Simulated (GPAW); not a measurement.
The system is MgB.

```
CELL_PARAMETERS angstrom
2.89515 0.00000 0.00000
0.00000 2.89515 0.00000
0.00000 0.00000 2.89515
ATOMIC_POSITIONS crystal
Mg 0.00000 0.00000 0.00000
B 0.50000 0.50000 0.50000
```

The cell was built by a generator and needn't be a form met in nature.

* Program: GPAW 26.7.0
* Task: relaxation of cell and atoms
* Functional: revPBE
* Potentials or basis: the program's PAW data sets (release 1.2.1) made for this functional
* Cutoff: 800 eV
* Basis: pw
* k mesh: 9 × 9 × 9
* Occupations: fermi-dirac, width 0.05 eV
* Spin: no spin polarisation

At the start: pressure 2.0 GPa; volume 12.13 Å³/atom.

**Question.** Where does the relaxation end?

**Answer.** Over 3 steps the energy falls by 2.3 meV/atom and the volume is 12.43 Å³/atom (+2.4 %); space group Pm-3m (No. 221, to 0.05 Å).

The path:
| step | energy change (eV) | largest force (eV/Å) | pressure (GPa) | volume (Å³) |
| --- | --- | --- | --- | --- |
| 1 | 0.0000 | 0.0000 | 2.03 | 24.27 |
| 2 | -0.0011 | 0.0000 | 1.75 | 24.35 |
| 3 | -0.0045 | 0.0000 | 0.02 | 24.86 |

Final structure:
```xyz
2
Lattice="2.9185 0.0000 0.0000 0.0000 2.9185 0.0000 0.0000 0.0000 2.9185" Properties=species:S:1:pos:R:3 pbc="T T T"
Mg    0.0000    0.0000    0.0000
B     1.4593    1.4593    1.4593
```

Caveat: the real-space grid changes only in steps as the cell moves.

Time and hardware: the revPBE cell relaxation behind this (2 atoms in its input) took 17 s on one thread of Arm Neoverse V2. The host was shared, so the time is rough.
